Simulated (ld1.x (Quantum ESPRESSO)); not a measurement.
# Erbium: generating and testing a TM potential

Aim: build the potential from the settings below, then test how well it stands in for the atom: other configurations, scattering, ghost states and the plane-wave cutoff that it needs.

Program: ld1.x (Quantum ESPRESSO) 7.5. Reference atom: PBE, scalar-relativistic, spherical and spin-unpolarised. All values are calculated.

## (1) The atom and the settings

The settings as typed:

* element: erbium (Er, Z = 68)
* type: norm-conserving Troullier–Martins (Kleinman–Bylander form)
* frozen core: [Kr] 4d10
* valence charge: 22
* reference configuration: 4f12 5s2 5p6 5d0 6s2 6p0
* partial waves: 5p (bound): rc 1.60 bohr; 5d (bound, empty): rc 2.90 bohr; 4f (bound): rc 1.05 bohr; 5s (bound): rc 1.70 bohr
* occupied shells without a wave: 6s
* local potential: the s channel
* core correction: not asked for

The nodes and maxima of the atom's own shells, from an earlier all-electron run, set the scale for the radii.

All-electron outer shells of the reference configuration (PBE, scalar-relativistic, ld1.x):

```csv
shell,level (eV),outermost node (bohr),outermost maximum (bohr)
4p,-314.56,0.27,0.49
4d,-165.35,0.25,0.51
5s,-51.86,0.60,1.11
5p,-26.38,0.65,1.28
6s,-3.83,1.52,3.38
4f,-3.13,–,0.51
6p,-1.13,1.87,4.74
5d,-0.91,0.73,2.10
```

## (2) Generation

Contents of Er.in:

```
 &input
   title='Er', zed=68., rel=1, dft='PBE', iswitch=3,
   config='[Xe] 4f12 5d0 6s2 6p0',
   nld=4, rlderiv=3.15, eminld=-6.0, emaxld=5.0, deld=0.02
 /
 &inputp
   pseudotype=2, tm=.true., lloc=0,
   nlcc=.false.,
   file_pseudopw='Er.UPF', file_wfcaegen='ae.wfc', file_wfcncgen='nc.wfc', file_beta='beta', file_chi='chi'
 /
4
5P  2  1   6.00   0.00  1.60  1.60  0.0
5D  3  2   0.00   0.00  2.90  2.90  0.0
4F  4  3  12.00   0.00  1.05  1.05  0.0
5S  1  0   2.00   0.00  1.70  1.70  0.0
 &test
   configts(1)='4f12 5s2 5p6 5d0 6s2 6p0'
 /
```

On the command line:

```sh
$ ld1.x < Er.in > Er.out
```

The output, Er.out (without the banner and most projector matrices):

```text
     Program LD1 v.7.5
     --------------------------- All-electron run ----------------------------

     Er
     scalar relativistic calculation

     atomic number is 68.00
     dft =PBE   lsd =0 sic =0 latt =0  beta=0.20 tr2=1.0E-14
     Exchange-correlation= PBE
                           (   1   4   3   4   0   0   0)
     mesh =1267 r(mesh) = 100.03222 a.u. xmin = -7.00 dx = 0.01250
     1 Ry =  13.60569312 eV, c = 137.03599908

     n l     nl                  e(Ry)          e(Ha)          e(eV)
     1 0     1S 1( 2.00)     -4217.1390     -2108.5695    -57377.0984
     2 0     2S 1( 2.00)      -708.4555      -354.2277     -9639.0275
     2 1     2P 1( 6.00)      -626.5417      -313.2708     -8524.5339
     3 0     3S 1( 2.00)      -158.7371       -79.3686     -2159.7284
     3 1     3P 1( 6.00)      -133.8243       -66.9122     -1820.7729
     4 0     4S 1( 2.00)       -31.3107       -15.6554      -426.0042
     4 1     4P 1( 6.00)       -23.1195       -11.5597      -314.5563
     3 2     3D 1(10.00)      -102.6649       -51.3324     -1396.8267
     5 0     5S 1( 2.00)        -3.8116        -1.9058       -51.8596
     5 1     5P 1( 6.00)        -1.9391        -0.9695       -26.3823
     4 2     4D 1(10.00)       -12.1529        -6.0764      -165.3484
     4 3     4F 1(12.00)        -0.2304        -0.1152        -3.1351
     5 2     5D 1( 0.00)        -0.0672        -0.0336        -0.9139
     6 0     6S 1( 2.00)        -0.2816        -0.1408        -3.8307
     6 1     6P 1( 0.00)        -0.0833        -0.0416        -1.1331

     final scf error:  7.5E-15 reached in  36 iterations

     Etot =  -26172.745710 Ry,  -13086.372855 Ha, -356098.346315 eV

     Ekin =   28379.594836 Ry,   14189.797418 Ha,  386124.058287 eV
     Encl =  -64237.700355 Ry,  -32118.850178 Ha, -873998.437961 eV
     Eh   =   10240.621545 Ry,    5120.310772 Ha,  139330.754124 eV
     Exc  =    -555.261735 Ry,    -277.630867 Ha,   -7554.720765 eV

     normalization and overlap integrals

     s(1S/1S) =  1.000000  <r> =   0.0204  <r2> =    0.0006  r(max) =   0.0128
     s(2S/2S) =  1.000000  <r> =   0.0865  <r2> =    0.0088  r(max) =   0.0728
     s(2P/2P) =  1.000000  <r> =   0.0767  <r2> =    0.0072  r(max) =   0.0596
     s(3S/3S) =  1.000000  <r> =   0.2253  <r2> =    0.0580  r(max) =   0.2081
     s(3P/3P) =  1.000000  <r> =   0.2245  <r2> =    0.0584  r(max) =   0.2030
     s(4S/4S) =  1.000000  <r> =   0.5081  <r2> =    0.2915  r(max) =   0.4750
     s(4P/4P) =  1.000000  <r> =   0.5390  <r2> =    0.3307  r(max) =   0.4931
     s(3D/3D) =  1.000000  <r> =   0.2038  <r2> =    0.0487  r(max) =   0.1662
     s(5S/5S) =  1.000000  <r> =   1.2532  <r2> =    1.7706  r(max) =   1.1113
     s(5P/5P) =  1.000000  <r> =   1.4970  <r2> =    2.5602  r(max) =   1.2751
     s(4D/4D) =  1.000000  <r> =   0.5837  <r2> =    0.3958  r(max) =   0.5120
     s(4F/4F) =  1.000000  <r> =   0.8327  <r2> =    0.9773  r(max) =   0.5120
     s(5D/5D) =  1.000000  <r> =   3.6848  <r2> =   17.9426  r(max) =   2.1022
     s(6S/6S) =  1.000000  <r> =   4.0183  <r2> =   18.4506  r(max) =   3.3804
     s(6P/6P) =  1.000000  <r> =   5.8984  <r2> =   40.3831  r(max) =   4.7374

     ------------------------ End of All-electron run ------------------------

     --------------------- Generating NC pseudopotential ---------------------

      Generating local pot.: lloc=0, matching radius rcloc =   1.7000

      Wfc   5P  rcut= 1.617  Using Troullier-Martins method

      Wfc   5D  rcut= 2.873  Using Troullier-Martins method

      Wfc   4F  rcut= 1.057  Using Troullier-Martins method

     ------------------- End of pseudopotential generation -------------------

     [... the all-electron block is printed once more ...]


     Computing logarithmic derivative in   3.15586

       Warning: n=4, l=3 expected 0 nodes, found 1
       Setting wfc to zero for this iteration
       (This warning will only be printed once per wavefunction)

     Computing logarithmic derivative in   3.15586
     Computing the partial wave expansion
       no projector for channel:   0
     R is outside the sphere for l=    1 j= 0.00
     R is outside the sphere for l=    2 j= 0.00
     R is outside the sphere for l=    3 j= 0.00

     ---------------------- Testing the pseudopotential ----------------------

     Er
     scalar relativistic calculation

     atomic number is 68.00   valence charge is 22.00
     dft =PBE   lsd =0 sic =0 latt =0  beta=0.20 tr2=1.0E-14
     mesh =1267 r(mesh) = 100.03222 xmin = -7.00 dx = 0.01250

     n l     nl             e AE (Ry)        e PS (Ry)    De AE-PS (Ry)
     4 3     4F   1(12.00)       -0.23043       -0.23039       -0.00004
     1 0     5S   1( 2.00)       -3.81161       -3.81162        0.00000
     2 1     5P   1( 6.00)       -1.93906       -1.93908        0.00002
     3 2     5D   1( 0.00)       -0.06717       -0.06717       -0.00000
     2 0     6S   1( 2.00)       -0.28155       -0.30240        0.02085  !
     3 1     6P   1( 0.00)       -0.08328       -0.08388        0.00060

     eps = 7.1E-15  iter = 32

     Etot =  -26172.745710 Ry,  -13086.372855 Ha, -356098.346315 eV
     Etotps =  -378.796929 Ry,    -189.398465 Ha,   -5153.794778 eV

     Ekin =     463.100360 Ry,     231.550180 Ha,    6300.801386 eV
     Encl =    -775.654761 Ry,    -387.827381 Ha,  -10553.320652 eV
     Ehrt =     367.203058 Ry,     183.601529 Ha,    4996.052121 eV
     Ecxc =     -36.402404 Ry,     -18.201202 Ha,    -495.279939 eV
     Epseu=    -397.043182 Ry,    -198.521591 Ha,   -5402.047694 eV

     ---------------------- End of pseudopotential test ----------------------
```

It took 4.6 s on 1 thread of Neoverse-V1, shared host. This counts the later configuration tests of the new file too.

Partial waves on a coarse radial grid (AE all-electron, PS pseudo):

| r (bohr) | 5d AE | 5d PS | 5s AE | 5s PS |
| --- | --- | --- | --- | --- |
| 0.145 | 0.1214 | 0.0013 | 0.3386 | 0.1180 |
| 0.290 | -0.0836 | 0.0101 | -0.2195 | 0.2421 |
| 0.435 | -0.1939 | 0.0323 | -0.5398 | 0.3777 |
| 0.580 | -0.1344 | 0.0710 | -0.0907 | 0.5282 |
| 0.725 | -0.0062 | 0.1254 | 0.4714 | 0.6892 |
| 0.870 | 0.1270 | 0.1917 | 0.8525 | 0.8430 |
| 1.015 | 0.2411 | 0.2633 | 1.0265 | 0.9582 |
| 1.160 | 0.3306 | 0.3330 | 1.0488 | 1.0023 |
| 1.305 | 0.3972 | 0.3946 | 0.9806 | 0.9647 |
| 1.450 | 0.4444 | 0.4438 | 0.8678 | 0.8655 |
| 1.595 | 0.4763 | 0.4792 | 0.7404 | 0.7404 |
| 1.740 | 0.4965 | 0.5016 | 0.6158 | 0.6158 |
| 1.885 | 0.5079 | 0.5132 | 0.5027 | 0.5027 |
| 2.030 | 0.5128 | 0.5170 | 0.4047 | 0.4047 |
| 2.175 | 0.5131 | 0.5156 | 0.3224 | 0.3224 |
| 2.320 | 0.5100 | 0.5112 | 0.2547 | 0.2547 |
| 2.465 | 0.5046 | 0.5049 | 0.2000 | 0.2000 |
| 2.610 | 0.4975 | 0.4976 | 0.1562 | 0.1562 |
| 2.755 | 0.4894 | 0.4894 | 0.1216 | 0.1216 |
| 2.900 | 0.4806 | 0.4806 | 0.0943 | 0.0943 |
| 3.045 | 0.4714 | 0.4714 | 0.0729 | 0.0729 |
| 3.190 | 0.4619 | 0.4619 | 0.0563 | 0.0563 |
| 3.335 | 0.4521 | 0.4521 | 0.0433 | 0.0433 |
| 3.480 | 0.4421 | 0.4421 | 0.0334 | 0.0334 |
| 3.625 | 0.4319 | 0.4319 | 0.0256 | 0.0256 |
| 3.770 | 0.4215 | 0.4215 | 0.0197 | 0.0197 |

(Part 1 of 2 ends here.)
